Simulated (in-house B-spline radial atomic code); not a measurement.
# Er³⁸⁺: excited configurations in jj coupling

Wanted: excitation energies of Er³⁸⁺ as differences of total energies (ΔSCF).

Program: in-house B-spline radial atomic code version 1. Level of theory: Dirac-Hartree-Fock, average of configuration, Fermi nucleus, basis-set limit. These are calculated values, not measurements, unless marked.

## (1) Starting point

```
element       : erbium (Z = 68)
charge        : +38
electrons     : 30
configuration : 1s2 2s2 2p6 3s2 3p6 3d10 4s2
Hamiltonian   : Dirac-Coulomb
nucleus       : Fermi, rms radius 5.252 fm
```

Settings of the run:

```ini
Z = 68
electrons = 30.0
configuration = 1s2 2s2 2p6 3s2 3p6 3d10 4s2
hamiltonian = dirac
method = hf
spin_polarised = False
nucleus = fermi
rms_radius = 5.2516
mass_number = 166
atomic_mass = 165.930301067
speed_of_light = 137.035999084
```

From the earlier run of the reference: total energy -12214.165577 hartree. Levels, eight at most:

| orbital | occupation | energy (eV) | <r> (bohr) |
| --- | --- | --- | --- |
| 2p1/2 | 2 | -11017.1 | 0.07141 |
| 2p3/2 | 4 | -10094.3 | 0.07860 |
| 3s1/2 | 2 | -3836.21 | 0.2203 |
| 3p1/2 | 2 | -3624.67 | 0.2104 |
| 3p3/2 | 4 | -3419.78 | 0.2228 |
| 3d3/2 | 4 | -3074.83 | 0.1958 |
| 3d5/2 | 6 | -3030.09 | 0.1997 |
| 4s1/2 | 2 | -1805.82 | 0.4459 |

## (2) Run with 1s2 2s2 2p6 3s2 3p6 3d10 4s1 6d-1

In configurations, a minus sign after the shell means j = l − 1/2 and a plus sign j = l + 1/2; the count of electrons follows.

The settings differ from step 1 so:

```diff
@@ -2,3 +2,3 @@
 electrons = 30.0
-configuration = 1s2 2s2 2p6 3s2 3p6 3d10 4s2
+configuration = 1s2 2s2 2p6 3s2 3p6 3d10 4s1 6d-1
 hamiltonian = dirac
```

Main fields of the result record, rounded:

```text
{
  "status": "converged",
  "scf [iteration, energy, orbital gradient]": [
    [1, -12077.5036341, 6.62],
    [2, -12168.4603779, 1.2],
    [3, -12170.7338763, 0.507],
    [4, -12171.1343379, 0.215],
    [5, -12171.2160061, 0.0339],
    [6, -12171.2184611, 0.000198],
    [7, -12171.2184611, 4.76e-06],
    [8, -12171.2184611, 1.54e-07]
  ],
  "energy [hartree]": {"total": -12171.2184611, "kinetic": 13503.3662132, "nuclear": -28030.8914689, "coulomb": 2567.87271151, "exact_exchange": -211.565916907},
  "breit [hartree]": {"gaunt": 13.70943, "retardation": -1.409678, "frequency_dependence": -0.2098698},
  "qed [hartree]": {"self_energy": 10.1365, "uehling": -1.739947, "wichmann_kroll": 0.06060137},
  "recoil [hartree]": 0.02654751,
  "total_with_corrections [hartree]": -12150.6448807,
  "orbitals [hartree, bohr; first row names the columns]": [
    ["name", "occ", "eps", "<r>"],
    ["1s1/2", 2.0, -2189.2124, 0.020365],
    ["2s1/2", 2.0, -424.13295, 0.085646],
    ["2p1/2", 2.0, -406.39944, 0.071395],
    ["2p3/2", 4.0, -372.4603, 0.078588],
    ["3s1/2", 2.0, -142.21537, 0.22042],
    ["3p1/2", 2.0, -134.51256, 0.21021],
    ["3p3/2", 4.0, -126.96438, 0.22257],
    ["3d3/2", 4.0, -114.3445, 0.1955],
    ["3d5/2", 6.0, -112.68485, 0.19941],
    ["4s1/2", 1.0, -67.373806, 0.44361],
    ["6d3/2", 1.0, -23.406553, 1.1757]
  ],
  "sum_r [bohr^k]": {"-1": 412.2364, "1": 6.018452, "2": 2.739692},
  "energy_minus_base [hartree]": 42.947116,
  "energy_minus_base_with_corrections [hartree]": 42.8739531
}
```

Run time: 0.81 s. Hardware: 1 thread, shared host.

energy_minus_base is the energy less that of the reference run.

Radial density 4πr²n(r) and radial functions P(r) = rR(r):

| r (bohr) | 4πr²n | 4s1/2 | 6d3/2 |
| --- | --- | --- | --- |
| 0.00183 | 13.76 | 0.2281 | 0.0001 |
| 0.00275 | 24.63 | 0.3021 | 0.0002 |
| 0.00412 | 41.26 | 0.3837 | 0.0006 |
| 0.00619 | 63.21 | 0.4573 | 0.0016 |
| 0.00929 | 84.49 | 0.4859 | 0.0045 |
| 0.0139 | 93.92 | 0.4098 | 0.0125 |
| 0.0209 | 86.65 | 0.1568 | 0.0337 |
| 0.0314 | 83.29 | -0.2807 | 0.0854 |
| 0.0472 | 107.2 | -0.7062 | 0.1949 |
| 0.0708 | 116.9 | -0.6436 | 0.3718 |
| 0.106 | 88.98 | 0.2247 | 0.5231 |
| 0.160 | 97.82 | 1.1105 | 0.3588 |
| 0.240 | 74.96 | 0.3167 | -0.3010 |
| 0.360 | 17.81 | -1.5142 | -0.6220 |
| 0.540 | 2.953 | -1.5149 | 0.4621 |
| 0.810 | 0.3012 | -0.3616 | 0.4115 |
| 1.22 | 1.382 | -0.0148 | -1.1755 |
| 1.83 | 0.1927 | 0.0000 | -0.4389 |
| 2.74 | 0.0001734 | 0.0000 | -0.0132 |
| 4.11 | 3.044e-10 | 0.0000 | 0.0000 |

Clear maxima of the radial density (full grid of the record): 0.014, 0.058, 0.16, 1.2 bohr.

## (3) Configuration 1s2 2s2 2p6 3s2 3p-1 3p+4 3d10 4s2 6d+1

The settings differ from step 2 so:

```diff
@@ -2,3 +2,3 @@
 electrons = 30.0
-configuration = 1s2 2s2 2p6 3s2 3p6 3d10 4s1 6d-1
+configuration = 1s2 2s2 2p6 3s2 3p-1 3p+4 3d10 4s2 6d+1
 hamiltonian = dirac
```

Main fields:

```text
{
  "status": "converged",
  "scf [iteration, energy, orbital gradient]": [
    [1, -12008.8640254, 6.7],
    [2, -12101.8250172, 1.16],
    [3, -12104.0030127, 0.49],
    [4, -12104.39191, 0.206],
    [5, -12104.4727192, 0.0326],
    [6, -12104.4749917, 0.000302],
    [7, -12104.4749918, 1.25e-05],
    [8, -12104.4749918, 1.82e-07]
  ],
  "energy [hartree]": {"total": -12104.4749918, "kinetic": 13423.6350986, "nuclear": -27836.4025767, "coulomb": 2513.99090316, "exact_exchange": -205.698416905},
  "breit [hartree]": {"gaunt": 13.49807, "retardation": -1.386538, "frequency_dependence": -0.2112411},
  "qed [hartree]": {"self_energy": 10.17775, "uehling": -1.746188, "wichmann_kroll": 0.06080253},
  "recoil [hartree]": 0.0266517,
  "total_with_corrections [hartree]": -12084.0556839,
  "orbitals [hartree, bohr; first row names the columns]": [
    ["name", "occ", "eps", "<r>"],
    ["1s1/2", 2.0, -2192.1207, 0.020362],
    ["2s1/2", 2.0, -426.40394, 0.08557],
    ["2p1/2", 2.0, -408.52703, 0.071426],
    ["2p3/2", 4.0, -374.79155, 0.078521],
    ["3s1/2", 2.0, -143.37706, 0.21943],
    ["3p1/2", 1.0, -136.13455, 0.20916],
    ["3p3/2", 4.0, -128.30003, 0.22157],
    ["3d3/2", 4.0, -115.61719, 0.19432],
    ["3d5/2", 6.0, -114.23756, 0.19821],
    ["4s1/2", 2.0, -67.779653, 0.44143],
    ["6d5/2", 1.0, -23.370686, 1.1781]
  ],
  "sum_r [bohr^k]": {"-1": 409.3763, "1": 6.2306, "2": 2.901363},
  "energy_minus_base [hartree]": 109.690585,
  "energy_minus_base_with_corrections [hartree]": 109.46315
}
```

It took 0.74 s on 1 thread, shared host.

## (4) 1s2 2s2 2p6 3s2 3p6 3d-4 3d+5 4s2 6f-1

The settings differ from step 3 so:

```diff
@@ -2,3 +2,3 @@
 electrons = 30.0
-configuration = 1s2 2s2 2p6 3s2 3p-1 3p+4 3d10 4s2 6d+1
+configuration = 1s2 2s2 2p6 3s2 3p6 3d-4 3d+5 4s2 6f-1
 hamiltonian = dirac
```

Main fields:

```text
{
  "status": "converged",
  "scf [iteration, energy, orbital gradient]": [
    [1, -12032.1489252, 6.71],
    [2, -12122.8292277, 1.04],
    [3, -12124.6926177, 0.436],
    [4, -12125.0318423, 0.185],
    [5, -12125.1046173, 0.0285],
    [6, -12125.1063981, 0.000206],
    [7, -12125.1063982, 1.09e-05],
    [8, -12125.1063982, 1.27e-07]
  ],
  "energy [hartree]": {"total": -12125.1063982, "kinetic": 13466.3480713, "nuclear": -27897.4132511, "coulomb": 2512.81152711, "exact_exchange": -206.852745404},
  "breit [hartree]": {"gaunt": 13.66859, "retardation": -1.401688, "frequency_dependence": -0.2091549},
  "qed [hartree]": {"self_energy": 10.18297, "uehling": -1.747736, "wichmann_kroll": 0.06086682},
  "recoil [hartree]": 0.0266745,
  "total_with_corrections [hartree]": -12104.5258769,
  "orbitals [hartree, bohr; first row names the columns]": [
    ["name", "occ", "eps", "<r>"],
    ["1s1/2", 2.0, -2191.5259, 0.020365],
    ["2s1/2", 2.0, -426.52494, 0.08559],
    ["2p1/2", 2.0, -408.83661, 0.071371],
    ["2p3/2", 4.0, -374.77836, 0.078524],
    ["3s1/2", 2.0, -143.68225, 0.21925],
    ["3p1/2", 2.0, -136.07062, 0.20917],
    ["3p3/2", 4.0, -128.27018, 0.22152],
    ["3d3/2", 4.0, -116.06431, 0.19415],
    ["3d5/2", 5.0, -114.33912, 0.19802],
    ["4s1/2", 2.0, -67.794505, 0.44132],
    ["6f5/2", 1.0, -22.130892, 1.1654]
  ],
  "sum_r [bohr^k]": {"-1": 410.2736, "1": 6.226343, "2": 2.883702},
  "energy_minus_base [hartree]": 89.0591789,
  "energy_minus_base_with_corrections [hartree]": 88.9929569
}
```

Wall time 0.82 s (1 thread, shared host).

## (5) Run with 1s2 2s2 2p6 3s2 3p6 3d10 4s1 7d-1

The settings differ from step 4 so:

```diff
@@ -2,3 +2,3 @@
 electrons = 30.0
-configuration = 1s2 2s2 2p6 3s2 3p6 3d-4 3d+5 4s2 6f-1
+configuration = 1s2 2s2 2p6 3s2 3p6 3d10 4s1 7d-1
 hamiltonian = dirac
```

Main fields:

```text
{
  "status": "converged",
  "scf [iteration, energy, orbital gradient]": [
    [1, -12070.8388104, 6.61],
    [2, -12162.0189449, 1.19],
    [3, -12164.2625192, 0.508],
    [4, -12164.6585854, 0.215],
    [5, -12164.7396856, 0.0332],
    [6, -12164.7420823, 0.000195],
    [7, -12164.7420824, 4.34e-06],
    [8, -12164.7420824, 1.38e-07]
  ],
  "energy [hartree]": {"total": -12164.7420824, "kinetic": 13496.7758393, "nuclear": -28009.2695069, "coulomb": 2559.25865005, "exact_exchange": -211.507064827},
  "breit [hartree]": {"gaunt": 13.70558, "retardation": -1.409025, "frequency_dependence": -0.2099002},
  "qed [hartree]": {"self_energy": 10.13673, "uehling": -1.739976, "wichmann_kroll": 0.06060237},
  "recoil [hartree]": 0.02653804,
  "total_with_corrections [hartree]": -12144.1715348,
  "orbitals [hartree, bohr; first row names the columns]": [
    ["name", "occ", "eps", "<r>"],
    ["1s1/2", 2.0, -2189.5321, 0.020365],
    ["2s1/2", 2.0, -424.44508, 0.085644],
    ["2p1/2", 2.0, -406.71076, 0.071393],
    ["2p3/2", 4.0, -372.775, 0.078586],
    ["3s1/2", 2.0, -142.49996, 0.2204],
    ["3p1/2", 2.0, -134.79831, 0.21018],
    ["3p3/2", 4.0, -127.24889, 0.22253],
    ["3d3/2", 4.0, -114.63074, 0.19547],
    ["3d5/2", 6.0, -112.97481, 0.19937],
    ["4s1/2", 1.0, -67.620966, 0.44343],
    ["7d3/2", 1.0, -16.929832, 1.6532]
  ],
  "sum_r [bohr^k]": {"-1": 411.9184, "1": 6.495149, "2": 4.251523},
  "energy_minus_base [hartree]": 49.4234947,
  "energy_minus_base_with_corrections [hartree]": 49.347299
}
```

It took 0.77 s on 1 thread, shared host.

## (6) Configuration 1s2 2s2 2p6 3s2 3p6 3d10 4s1 5d+1

The settings differ from step 5 so:

```diff
@@ -2,3 +2,3 @@
 electrons = 30.0
-configuration = 1s2 2s2 2p6 3s2 3p6 3d10 4s1 7d-1
+configuration = 1s2 2s2 2p6 3s2 3p6 3d10 4s1 5d+1
 hamiltonian = dirac
```

Main fields:

```text
{
  "status": "converged",
  "scf [iteration, energy, orbital gradient]": [
    [1, -12088.6634591, 6.58],
    [2, -12179.1565618, 1.22],
    [3, -12181.5618127, 0.509],
    [4, -12181.9817416, 0.213],
    [5, -12182.0660576, 0.0357],
    [6, -12182.068757, 0.000282],
    [7, -12182.0687572, 5.24e-06],
    [8, -12182.0687572, 1.36e-07]
  ],
  "energy [hartree]": {"total": -12182.0687572, "kinetic": 13513.9382405, "nuclear": -28066.1483052, "coulomb": 2581.8459569, "exact_exchange": -211.704649384},
  "breit [hartree]": {"gaunt": 13.7115, "retardation": -1.410988, "frequency_dependence": -0.2099625},
  "qed [hartree]": {"self_energy": 10.13665, "uehling": -1.739892, "wichmann_kroll": 0.06059947},
  "recoil [hartree]": 0.02655736,
  "total_with_corrections [hartree]": -12161.4942966,
  "orbitals [hartree, bohr; first row names the columns]": [
    ["name", "occ", "eps", "<r>"],
    ["1s1/2", 2.0, -2188.6906, 0.020365],
    ["2s1/2", 2.0, -423.62141, 0.085649],
    ["2p1/2", 2.0, -405.86788, 0.071396],
    ["2p3/2", 4.0, -371.9568, 0.078592],
    ["3s1/2", 2.0, -141.75761, 0.22048],
    ["3p1/2", 2.0, -134.04685, 0.21027],
    ["3p3/2", 4.0, -126.51037, 0.22265],
    ["3d3/2", 4.0, -113.86338, 0.1956],
    ["3d5/2", 6.0, -112.22987, 0.19947],
    ["4s1/2", 1.0, -66.999284, 0.44401],
    ["5d5/2", 1.0, -34.258139, 0.7808]
  ],
  "sum_r [bohr^k]": {"-1": 412.7549, "1": 5.625286, "2": 1.872994},
  "energy_minus_base [hartree]": 32.09682,
  "energy_minus_base_with_corrections [hartree]": 32.0245372
}
```

Wall time 0.7 s (1 thread, shared host).

## (7) The excitation energies

| net move | configuration | energy above the reference (eV) | with Breit, QED, recoil (eV) | largest <r> (bohr) |
| --- | --- | --- | --- | --- |
| 4s → 5d5/2 | 1s2 2s2 2p6 3s2 3p6 3d10 4s1 5d+1 | 873.40 | 871.43 | 0.781 |
| 4s → 6d3/2 | 1s2 2s2 2p6 3s2 3p6 3d10 4s1 6d-1 | 1168.65 | 1166.66 | 1.18 |
| 4s → 7d3/2 | 1s2 2s2 2p6 3s2 3p6 3d10 4s1 7d-1 | 1344.88 | 1342.81 | 1.65 |
| 3d5/2 → 6f5/2 | 1s2 2s2 2p6 3s2 3p6 3d-4 3d+5 4s2 6f-1 | 2423.42 | 2421.62 | 1.17 |
| 3p1/2 → 6d5/2 | 1s2 2s2 2p6 3s2 3p-1 3p+4 3d10 4s2 6d+1 | 2984.83 | 2978.64 | 1.18 |

**Reading.** At the bottom stands 4s → 5d5/2 (873.40 eV), at the top 3p1/2 → 6d5/2 (2984.83 eV). Koopmans' estimate of the ionisation threshold is 1805.82 eV; 2 configurations exceed it by over 2 % and could autoionise. These are averages over configurations, without correlation, not spectroscopic levels.
